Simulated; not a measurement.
**GdBr3 (C2/m): melt, quench and glass**

Aim: pack the atoms of GdBr3 (C2/m) at random at 1.22 times the crystal's volume, melt them at 1600 K, quench, and relax to a glass.

All numbers below are computed with an electronic-structure code (DFT PBEsol, scalar-relativistic, plane waves, PAW).

### 1 The starting structure

The cell holds 16 atoms (Br12Gd4): a = 9.017 Å, b = 9.017 Å, c = 9.017 Å, α = 90.00°, β = 90.00°, γ = 90.00°.

Structure file:

```
CELL_PARAMETERS angstrom
9.01679 0.00000 0.00000
0.00000 9.01679 0.00000
0.00000 0.00000 9.01679
ATOMIC_POSITIONS crystal
Br 0.50211 0.60535 0.74833
Br 0.43233 0.94219 0.08220
Br 0.28646 0.85618 0.43336
Br 0.39117 0.15903 0.70519
Br 0.03315 0.64967 0.85556
Br 0.02562 0.59550 0.48242
Br 0.00563 0.13321 0.84298
Br 0.63670 0.33969 0.48612
Br 0.78041 0.99060 0.06032
Br 0.23238 0.53483 0.12859
Br 0.79363 0.88672 0.54364
Br 0.05035 0.20256 0.44926
Gd 0.68708 0.09732 0.34275
Gd 0.75818 0.38093 0.74172
Gd 0.21538 0.19279 0.16674
Gd 0.47575 0.63893 0.04243
```

The host was relaxed before at PBEsol: a = 7.219 Å, b = 12.481 Å, c = 7.055 Å, α = 90.00°, β = 109.04°, γ = 90.00° (conventional cell), 37.556 Å³/atom.

### 2 Relaxing the overlaps of the random packing

Contents of input.yaml:

```yaml
crystal:
  lattice:
    - [9.0167939017, 0.0, 0.0]
    - [0.0, 9.0167939017, 0.0]
    - [0.0, 0.0, 9.0167939017]
  atoms:
    - { symbol: Br, position: [0.5021095284, 0.6053541989, 0.7483309116] }
    - { symbol: Br, position: [0.4323287133, 0.9421859078, 0.0822042953] }
    - { symbol: Br, position: [0.2864585171, 0.856182816, 0.4333590782] }
    - { symbol: Br, position: [0.3911683986, 0.1590291601, 0.7051858886] }
    - { symbol: Br, position: [0.0331457292, 0.6496666711, 0.8555623777] }
    - { symbol: Br, position: [0.0256219121, 0.5954963372, 0.4824167047] }
    - { symbol: Br, position: [0.0056323417, 0.1332123799, 0.8429750378] }
    - { symbol: Br, position: [0.6367015469, 0.3396913167, 0.4861240208] }
    - { symbol: Br, position: [0.7804138447, 0.9906017256, 0.0603247211] }
    - { symbol: Br, position: [0.2323774511, 0.5348308303, 0.1285894621] }
    - { symbol: Br, position: [0.7936317022, 0.8867180337, 0.5436378706] }
    - { symbol: Br, position: [0.0503512973, 0.2025627987, 0.449261867] }
    - { symbol: Gd, position: [0.6870758645, 0.0973168929, 0.3427489633], spin: 7.59 }
    - { symbol: Gd, position: [0.758183814, 0.3809252649, 0.7417205007], spin: 7.59 }
    - { symbol: Gd, position: [0.2153834053, 0.1927900312, 0.1667448641], spin: 7.59 }
    - { symbol: Gd, position: [0.4757466635, 0.6389301366, 0.0424252141], spin: 7.59 }
basis:
  ecutwfc: 420
kpoints:
  mp_grid: { grid: [1, 1, 1] }
hamiltonian:
  xc: pbesol
scf:
  occupations: { method: gaussian, width: 0.1 }
  lower_state_search: "off"
  convergence: { dr2_threshold: 0.0001 }
output:
  forces: true
  stress: false
  eigenvalues: true
  populations: true
  hubbard: { sites: [{ species: Gd, l: f }] }
magnetization:
  spin_polarized: true
relax:
  adjacent_minimum: "off"
  f_tol: 0.3
  max_steps: 10
```

Command:

```sh
> dft run input.yaml --threads 8 --pin off --max-ram 14336MiB --backend cpu --events-out ev --progress --plain --runs-dir out
```

Output:

```text
Warning: scf.convergence.dr2_threshold = 1e-4 eV is looser than this run's default, which is 1e-7 eV or tighter. The error in the forces grows as the threshold's square root, so leave the key out unless less accurate forces are enough
Warning: RAYON_NUM_THREADS=8 ignored (pool sized by the plan → 8); use --threads N
Gd: projections on atomic orbitals take those of the free atom [Kr 4d10] 4f7 5s2 5p6 5d1 6s2, of charge +0.00 (hamiltonian.pseudopotentials.projection_atoms); the dataset's partial waves leave at most 2.5e-4 of an orbital's norm unspanned inside its sphere
Engine: dft, aarch64-unknown-linux-gnu
Pseudopotentials: kind: paw
Pseudopotential: Br, paw, valence charge 7, recommended cutoff 420 eV (normal), Br.paw
Pseudopotential: Gd, paw, valence charge 18, recommended cutoff 420 eV (normal), Gd.paw
Functional definition: PBEsol
  exchange = pbesol_x
  correlation = pbesol_c
Crystal: 16 atoms, lattice volume = 733.089 Å³
Basis set: ecut = 420 eV, 14363 PW (Γ), exchange–correlation on 128×128×128 points (8 copies of the dense FFT grid, shifted against one another)
Bands: 112, of which v1, the nominal top of the filled ones, is band 78 counted from 1 (77 counted from 0)
Symmetry: 1 space group operations
Space group: P1 (ITA 1), of the structure as read, at distance tolerance 9.0e-5 Å
Magnetic group: BNS 1.1 (UNI 1), of the structure as read, at distance tolerance 9.0e-5 Å
k-points: 1
Non-local potential: Br, projectors of the file, l = 0: 2, l = 1: 2, l = 2: 2
Non-local potential: Gd, projectors of the file, l = 0: 3, l = 1: 2, l = 2: 2, l = 3: 3
PAW form: soft (Blöchl's): semilocal exchange-correlation on the pseudo side does not see the compensation charge
PAW frozen core: Br, regenerated for the run's functional, and the local potential with it (the file was generated under x = pbe(κ = 0.804, μ = 0.2195149727645171), c = pbe(β = 0.06672455060314922))
PAW frozen core: Gd, regenerated for the run's functional, and the local potential with it (the file was generated under x = pbe(κ = 0.804, μ = 0.2195149727645171), c = pbe(β = 0.06672455060314922))
PAW one-centre angular grid: Br, 110 points (default); XC on 64 Gauss nodes
PAW one-centre angular grid: Gd, 590 points (default); XC on 64 Gauss nodes
Initial density: superposition of atomic densities (chi_scale 0.1, normalization cell, long waves kept (reshape's long-wave potential 0.46 eV rms))
Starting moments: Σ|m| = 30.36 μB on 4 of 16 sites
Initial wavefunctions: pseudopotential atomic-orbital guess
Functional: x = pbesol(κ = 0.804, μ = 0.12345679012345678), c = pbesol(β = 0.046)
SCF iter   1: F=—  HF=-69940.556661 eV  |F-HF|=—  |Δ(HF+E_count)|=         —  Δρ=3.73e-1 (↑1.23e-1 ↓3.73e-1)  dr2=3.17e3  dr2_m=1.23e2  M=4.469 μB ∫|m|=7.861 μB  β_m=0.02  ethr=3.10e-3  ⟨swp⟩=6.0  Hψ=860  notcnv=0
Mixer restart at iter 1: flushing history
preconditioner: auto → Kerker (q_TF=auto, 2.108 Å⁻¹)  [metal: Δε(μ)=0.069 eV  Ē_g=8.008 eV  σ=0.100 eV  W_gap=0.37  n_scr=122 (ndim 8)  ℏωp=15.3 eV  f_vac=0.134  D(μ)=16.92/eV (n_scr^D=92)]
spin=Collinear: Kerker preconditioning applied to the charge; magnetization (m = ρ↑ − ρ↓) channel mixes plain (no charge-response kernel on spin).
SCF iter   2: F=—  HF=-69872.806411 eV  |F-HF|=—  |Δ(HF+E_count)|=    6.78e1  Δρ=3.58e-1 (↑1.14e-1 ↓3.58e-1)  dr2=2.82e3  dr2_m=1.19e2  M=2.728 μB ∫|m|=5.578 μB  β_m=0.02  ethr=3.10e-3  ⟨swp⟩=3.0  Hψ=453  notcnv=0  defer=34
Mixer restart at iter 2: flushing history
SCF iter   3: F=—  HF=-69813.885689 eV  |F-HF|=—  |Δ(HF+E_count)|=    5.89e1  Δρ=3.41e-1 (↑1.06e-1 ↓3.41e-1)  dr2=2.53e3  dr2_m=1.12e2  M=2.078 μB ∫|m|=4.358 μB  β_m=0.03  ethr=3.10e-3  ⟨swp⟩=3.5  Hψ=558  notcnv=0  defer=34
Mixer restart at iter 3: flushing history
SCF iter   4: F=—  HF=-69769.619819 eV  |F-HF|=—  |Δ(HF+E_count)|=    4.43e1  Δρ=1.57e-1 (↑9.10e-2 ↓1.57e-1)  dr2=7.59e2  dr2_m=3.13e1  M=16.024 μB ∫|m|=18.432 μB  β_m=0.03  ethr=3.10e-3  ⟨swp⟩=3.5  Hψ=465  notcnv=0  defer=35
Mixer restart at iter 4: flushing history
[... 72 lines left out ...]
SCF 1 converged in 67 iterations: F = -69762.793141 eV  dr2 = 1.95e-5
relax step   1: F+E_penalty+E_count = -69762.79314142 eV  Δ(F+E_penalty+E_count) = +0.000e0 eV  max|allowed force component| = 3.403e0 eV/Å  Δτ_max = 0.0000 Å  (67 SCF iters, accepted)
[... 54 lines left out ...]
relax step   2: F+E_penalty+E_count = -69764.88352870 eV  Δ(F+E_penalty+E_count) = -2.090e0 eV  max|allowed force component| = 1.467e0 eV/Å  Δτ_max = 0.1947 Å  (45 SCF iters, accepted)
[... 156 lines left out ...]
relax step   5: F+E_penalty+E_count = -69770.20396582 eV  Δ(F+E_penalty+E_count) = -1.484e0 eV  max|allowed force component| = 8.121e-1 eV/Å  Δτ_max = 0.1947 Å  (29 SCF iters, accepted)
[... 200 lines left out ...]
relax step  10: F+E_penalty+E_count = -69773.73994586 eV  Δ(F+E_penalty+E_count) = -6.041e-1 eV  max|allowed force component| = 7.844e-1 eV/Å  Δτ_max = 0.1970 Å  (46 SCF iters, accepted)
Step failed. What follows is not a result of the run: it is the report of the last solve that finished, which converged after 46 SCF iterations.
Magnetization: -0.0195 μB (77.9902 up, 78.0098 down)
Absolute magnetization: 28.0811 μB (∫|ρ↑−ρ↓|, with the PAW one-centre terms)
Spin contamination: 13.9707 ħ² per cell (⟨S²⟩ above its minimum at these occupations)
Per-site moments (μB) at R_I (Å): [(0.0024640891791120295, 1.1096728092251043), (-0.0018009832511104902, 1.139367367666012), (-0.008185496863133027, 1.1883100773542346), (-0.033799508572337496, 1.353388463112001), (-0.008358744560895949, 1.096488941489825), (-0.0011124142161604523, 1.0860770524898495), (4.678138591212128e-5, 1.117170474232471), (-0.01794144746138505, 1.151341298356125), (0.0017612095246895675, 1.1462746469162408), (-0.0036932150758069546, 1.1944420890354468), (-0.00247578275902309, 1.0645119757532193), (0.00145070876085791, 1.097614681195849), (6.852790030894312, 1.0645119757532193), (-6.85322158706857, 1.0860770524898495), (6.8295942630664195, 1.097614681195849), (-6.782982506444061, 1.1096728092251043)]
Free energy (F): -69773.739946 eV
Harris-Foulkes:  -69773.739953 eV  (|F-HF|=7.20e-6)
Internal energy: -69773.718066 eV  (E = F + TS)
E sigma→0 (E₀):  -69773.729006 eV
Entropy (-TS):   -0.021880 eV (-1.368 meV/atom)
Fermi energy:    1.649028 eV
--- Per-component energies (eV) ---
  E_band       = -1221.843343
  E_kinetic    = 3188.597181
  E_local      = -18485.820842  (includes V_loc(G=0)·N_el)
  E_nonlocal   = 2036.463130
  E_hartree    = 7427.275076
  E_xc         = -4052.909092
  E_vxc        = -2239.267398  (∫ρ·V_xc dr)
  E_paw        = -51832.526237  (= ΣΔE_a)
  E_vpaw       = -576.363661  (= ΣTr[D̂ρ^β])
  E_aug_tail   = -0.000002  (compensation charges beyond the density's cutoff)
  E_ewald      = -8058.549207
  E_core_change = 3.751927  (= ΣΔE_core)
  E_smearing   = -0.021880  (= −TS)
  E_closure    = -0.000000  (closes the sum)
  Σ components = -69773.739946   (vs F -69773.739946, Δ=0.00e0)
--- Forces (eV/Å), atoms counted from 1 ---
  atom   1  Br    -0.08707347     0.06332950     0.13659690
  atom   2  Br    -0.40169477    -0.15492403    -0.18595297
  atom   3  Br    -0.04327955    -0.06470124    -0.08014844
  atom   4  Br     0.78442404     0.03265794    -0.24402143
  atom   5  Br    -0.17760619    -0.14398489     0.11213518
  atom   6  Br    -0.00579978    -0.17031272     0.20587501
  atom   7  Br    -0.06312421    -0.01987863     0.06577465
  atom   8  Br     0.12362756     0.13391346    -0.35135754
  atom   9  Br    -0.58405737    -0.45325437     0.05313704
  atom  10  Br     0.14325713    -0.11559358    -0.00345648
  atom  11  Br    -0.01761173    -0.08042725     0.06903950
  atom  12  Br    -0.01854264    -0.18176326    -0.20864436
  atom  13  Gd     0.07141225     0.33611082     0.50118909
  atom  14  Gd    -0.29641808     0.00388885    -0.04243638
  atom  15  Gd     0.16203471     0.36743177    -0.13156954
  atom  16  Gd     0.41049942     0.44725452     0.10381137
  max |Σ_I F_I| component: 2.53e-4 eV/Å
--- Band table (eV) ---
[... 2 lines left out ...]
End of that report.
Error: geometry relaxation did not converge after 10 steps: max|allowed force component| = 7.84e-1 eV/Å (threshold 3.0e-1). Raise `relax.max_steps` over both its present limit and 10, loosen `relax.f_tol`, or start from a geometry closer to equilibrium. Where this run's directory can be resumed (`checkpoint.write`), a resume goes on for up to `relax.max_steps` more
```

Wall time 93 s (8 threads of Arm Neoverse V1, shared host); peak memory 1 GiB.

The steps of the relaxation:

```tsv
step	energy from step 1 (eV/cell)	largest force component (eV/Å)
1	0.0000	3.4033
2	-2.0904	1.4669
3	-4.1076	1.3041
4	-5.9271	1.2613
5	-7.4108	0.8121
6	-8.4393	0.7929
7	-9.1247	0.6536
8	-9.7299	0.6515
9	-10.3427	0.7504
10	-10.9468	0.7844
```

Step 1 is the start. The run ended unconverged after 10 steps.

The atom that moved most is Br3, by 1.29 Å.

### 3 The hot run at 1600 K

Contents of input.yaml:

```yaml
crystal:
  lattice:
    - [9.0167939017, 0.0, 0.0]
    - [0.0, 9.0167939017, 0.0]
    - [0.0, 0.0, 9.0167939017]
  atoms:
    - { symbol: Br, position: [0.5405811703, 0.6006113768, 0.8184953633] }
    - { symbol: Br, position: [0.3722475013, 0.9751833186, -0.0343435819] }
    - { symbol: Br, position: [0.3817293638, 0.9127959549, 0.3427693961] }
    - { symbol: Br, position: [0.5237515742, 0.1978874109, 0.7121551263] }
    - { symbol: Br, position: [-0.0715555892, 0.6107308274, 0.9160171664] }
    - { symbol: Br, position: [-0.0073047028, 0.536006928, 0.5165143011] }
    - { symbol: Br, position: [0.0094343955, 0.2018275032, 0.8750991856] }
    - { symbol: Br, position: [0.6470378566, 0.3725923024, 0.4177401681] }
    - { symbol: Br, position: [0.749434896, 0.9460525651, 0.1274337655] }
    - { symbol: Br, position: [0.2743791227, 0.4563344848, 0.1414640297] }
    - { symbol: Br, position: [0.7807930487, 0.8789931417, 0.5776759519] }
    - { symbol: Br, position: [0.0039628276, 0.1660320749, 0.3727833903] }
    - { symbol: Gd, position: [0.6579214369, 0.0639262698, 0.3970809402], spin: 7.59 }
    - { symbol: Gd, position: [0.8131820556, 0.4249430609, 0.7182677203], spin: 7.59 }
    - { symbol: Gd, position: [0.1661060479, 0.1525714145, 0.126583796], spin: 7.59 }
    - { symbol: Gd, position: [0.4646296728, 0.7090060025, 0.0858747586], spin: 7.59 }
basis:
  ecutwfc: 420
kpoints:
  mp_grid: { grid: [1, 1, 1] }
hamiltonian:
  xc: pbesol
scf:
  occupations: { method: gaussian, width: 0.1 }
  lower_state_search: "off"
  convergence: { dr2_threshold: 1.0e-06 }
output:
  forces: true
  stress: true
  eigenvalues: true
  populations: true
magnetization:
  spin_polarized: true
md:
  timestep: 3.0
  n_steps: 110
  ensemble: nvt_langevin
  friction: 0.04
  temperature: 1600
  initial_velocities: maxwell_boltzmann
  seed: 197433
```

Command:

```sh
> dft run input.yaml --threads 8 --pin off --max-ram 14336MiB --backend cpu --events-out ev --progress --plain --runs-dir out
```

Output (excerpt; [...] marks lines left out):

```text
Warning: md: disabling space-group detection — thermal motion breaks the input geometry's symmetry, so no spatial operation reduces the k-mesh or symmetrises the density; time reversal is kept, so that k and −k are solved as one point where they differ and the mesh holds both, and exact [...]
Warning: scf.convergence.dr2_threshold = 1e-6 eV is looser than this run's default, which is 1e-7 eV or tighter. The error in the forces grows as the threshold's square root, so leave the key out unless less accurate forces are enough
Warning: output.stress: scf.convergence.dr2_threshold = 1e-6 eV is looser than the 1.6e-9 eV advised for a printed stress (1e-10 eV for each atom of the cell: 16). What an SCF threshold leaves in a stress goes as its square root, and in the free energy as the threshold itself, and one [...]
Warning: RAYON_NUM_THREADS=8 ignored (pool sized by the plan → 8); use --threads N
[...]
Bands: 112, of which v1, the nominal top of the filled ones, is band 78 counted from 1 (77 counted from 0)
[... 1 set-up line as earlier in the session ...]
k-points: 1
[...]
Starting moments: Σ|m| = 30.36 μB on 4 of 16 sites
[...]
SCF iter   1: F=—  HF=-69890.513908 eV  |F-HF|=—  |Δ(HF+E_count)|=         —  Δρ=3.71e-1 (↑1.17e-1 ↓3.71e-1)  dr2=2.50e3  dr2_m=1.26e2  M=4.028 μB ∫|m|=5.054 μB  β_m=0.02  ethr=3.10e-3  ⟨swp⟩=7.0  Hψ=933  notcnv=0
[...]
spin-set hold released at iteration 16 (site moments' squared step at or under half its running peak, from the soft ceiling on): the magnetisation degrees of freedom join the quasi-Newton model from the next iteration; the mixer history was flushed
[...]
SCF iter  42: F=—  HF=-69773.737442 eV  |F-HF|=—  |Δ(HF+E_count)|=   5.70e-3  Δρ=2.84e-3 (↑2.02e-4 ↓2.84e-3)  dr2=9.49e-2  dr2_m=1.23e-2  M=27.886 μB ∫|m|=28.059 μB  β_m=0.59  ethr=1.60e-5  ⟨swp⟩=2.0  Hψ=291  notcnv=0  defer=24
```

### 4 The log goes on: melt, thermostat set to 1600 K

Output, continued (excerpt; [...] marks lines left out):

```text
SCF iter  43: F=—  HF=-69773.733786 eV  |F-HF|=—  |Δ(HF+E_count)|=   3.66e-3  Δρ=5.68e-4 (↑1.65e-4 ↓5.68e-4)  dr2=3.00e-3  dr2_m=6.39e-4  M=27.933 μB ∫|m|=28.106 μB  β_m=0.57  ethr=1.60e-5  ⟨swp⟩=1.5  Hψ=205  notcnv=0  defer=24
[...]
md step     0: t =     0.00 fs  T =  1500.0 K  F+E_penalty+E_count = -69773.73472274 eV  E_kin = 3.102240 eV  P_inst = -1.0308 GPa  (53 SCF iters)
[...]
md step    36: t =   108.00 fs  T =  1218.2 K  F+E_penalty+E_count = -69772.40220357 eV  E_kin = 2.519392 eV  P_inst = 0.5113 GPa  (16 SCF iters)
[...]
md step    48: t =   144.00 fs  T =  1870.1 K  F+E_penalty+E_count = -69773.35994105 eV  E_kin = 3.867744 eV  P_inst = 0.2324 GPa  (10 SCF iters)
md step    49: t =   147.00 fs  T =  1611.8 K  F+E_penalty+E_count = -69773.43073107 eV  E_kin = 3.333365 eV  P_inst = 0.1610 GPa  (10 SCF iters)
```

### 5 More of the same log: melt, thermostat set to 1600 K

Output, continued (excerpt; [...] marks lines left out):

```text
md step    50: t =   150.00 fs  T =  1677.4 K  F+E_penalty+E_count = -69773.47494885 eV  E_kin = 3.469225 eV  P_inst = 0.1584 GPa  (9 SCF iters)
[...]
md step    65: t =   195.00 fs  T =  2089.2 K  F+E_penalty+E_count = -69773.75403207 eV  E_kin = 4.320860 eV  P_inst = -0.8467 GPa  (9 SCF iters)
[...]
md step    80: t =   240.00 fs  T =   982.6 K  F+E_penalty+E_count = -69773.51481803 eV  E_kin = 2.032144 eV  P_inst = -1.6855 GPa  (9 SCF iters)
[...]
  atom   5  Br    -0.97055018    -0.58394401    -0.45851028
  atom   6  Br    -0.08227586     0.04660818     0.16441154
  atom   7  Br     0.14124860     0.30435256     0.69686541
  atom   8  Br    -0.72366744    -0.19172404     0.36010281
[...]
--- Stress (GPa, compression-positive) ---
       -2.340688      -0.290760      -0.124335
       -0.290759      -2.115430      -0.179665
       -0.124335      -0.179665      -3.063439
  P = ⅓ Tr σ = -2.5065 GPa (-25.065 kbar)
--- Band table (eV) ---
[...]
```

### 6 The output, continued: melt, thermostat set to 1600 K

Output, continued (excerpt; [...] marks lines left out):

```text
[...]
--- MD trajectory: 110 steps, t = 0.0 → 330.0 fs ---
  final state: T = 1748.8 K   F+E_penalty+E_count = -69773.84379119 eV   E_kin = 3.616736 eV
--- Löwdin populations: 16 sites ---
  site symbol       q [e]    m [muB]
     0     Br      7.1763     0.0053
     1     Br      7.2467     0.0012
     2     Br      7.2642     0.0000
     3     Br      7.1860     0.0177
     4     Br      7.2659    -0.0039
     5     Br      7.2173     0.0322
     6     Br      7.2119     0.0035
     7     Br      7.4021     0.0082
     8     Br      7.1823     0.0159
     9     Br      7.2926    -0.0077
    10     Br      7.1950     0.0190
    11     Br      7.2378     0.0171
    12     Gd     17.3018     6.9680
    13     Gd     17.2167     6.9622
    14     Gd     17.0091     6.9427
    15     Gd     17.1644     6.9702
  spilling = 0.002756 (of n_electrons = 156.000000)
```

Run time: 5.3 min. Hardware: 8 threads of Arm Neoverse V1, shared host; peak memory 1 GiB.

### 7 Frames and traces

One step in 8; energies are changes from step 0; msd is the mean square displacement from the start, the centre of mass held:

```tsv
time (fs)	T (K)	potential energy change (meV/atom)	pressure (GPa)	msd Br (Å²)	msd Gd (Å²)
0.0	1500	0.0	-1.0	0.000	0.000
24.0	1352	49.1	0.3	0.022	0.012
48.0	1463	50.8	0.7	0.043	0.032
72.0	2195	71.9	1.1	0.060	0.077
96.0	1535	96.7	1.0	0.099	0.112
120.0	1384	55.2	0.2	0.113	0.132
144.0	1870	23.4	0.2	0.133	0.118
168.0	1697	35.2	0.2	0.152	0.100
192.0	2202	5.7	-0.6	0.170	0.093
216.0	2115	-18.4	-1.4	0.225	0.086
240.0	983	13.7	-1.7	0.305	0.099
264.0	1099	23.0	-2.0	0.356	0.104
288.0	1533	16.6	-2.1	0.392	0.120
312.0	1576	13.6	-2.1	0.444	0.144
330.0	1749	-6.8	-2.0	0.490	0.143
```

time (fs), T (K) and a bar:
```
      0.0       1500 #############
     15.0       1789 ####################
     30.0       1326 #########
     42.0       2041 ##########################
     57.0       1396 ###########
     72.0       2195 ##############################
     87.0       1787 ####################
     99.0       1452 ############
    114.0       1677 ##################
    129.0       1287 ########
    144.0       1870 ######################
    159.0       1723 ###################
    171.0       1610 ################
    186.0       1604 ################
    201.0       1895 #######################
    216.0       2115 ############################
    231.0       1385 ##########
    243.0        950 
    258.0       1053 ##
    273.0       1067 ###
    288.0       1533 ##############
    300.0       1139 #####
    315.0       1937 ########################
    330.0       1749 ###################
```

Pair distribution over the second half of the run:

```tsv
r (Å)	g Br–Br	g Br–Gd	g Gd–Gd
0.68	0.00	0.00	0.00
0.84	0.00	0.00	0.00
1.00	0.00	0.00	0.00
1.16	0.00	0.00	0.00
1.32	0.00	0.00	0.00
1.48	0.00	0.00	0.00
1.64	0.00	0.00	0.00
1.80	0.00	0.00	0.00
1.96	0.00	0.00	0.00
2.12	0.00	0.00	0.00
2.28	0.00	0.12	0.00
2.44	0.00	0.53	0.00
2.60	0.00	2.83	0.00
2.76	0.00	4.63	0.00
2.92	0.00	3.92	0.00
3.08	0.22	3.37	0.00
3.24	0.54	1.90	0.00
3.40	1.09	1.27	0.00
3.56	1.38	0.63	0.00
3.72	1.62	0.11	0.00
3.88	2.13	0.55	0.00
4.04	1.67	0.21	0.13
4.20	1.67	0.07	0.46
4.36	1.72	0.37	0.45
```

First peaks of g(r) that rise above 1 (not always the tallest), and, where a minimum follows, the mean number of second-named atoms round a first-named one up to the next minimum:

```tsv
pair	peak (Å)	height	minimum (Å)	neighbours
Br–Br	3.88	2.1	-	-
Br–Gd	2.76	4.6	3.72	1.8
```

[end of part 1 of 4]
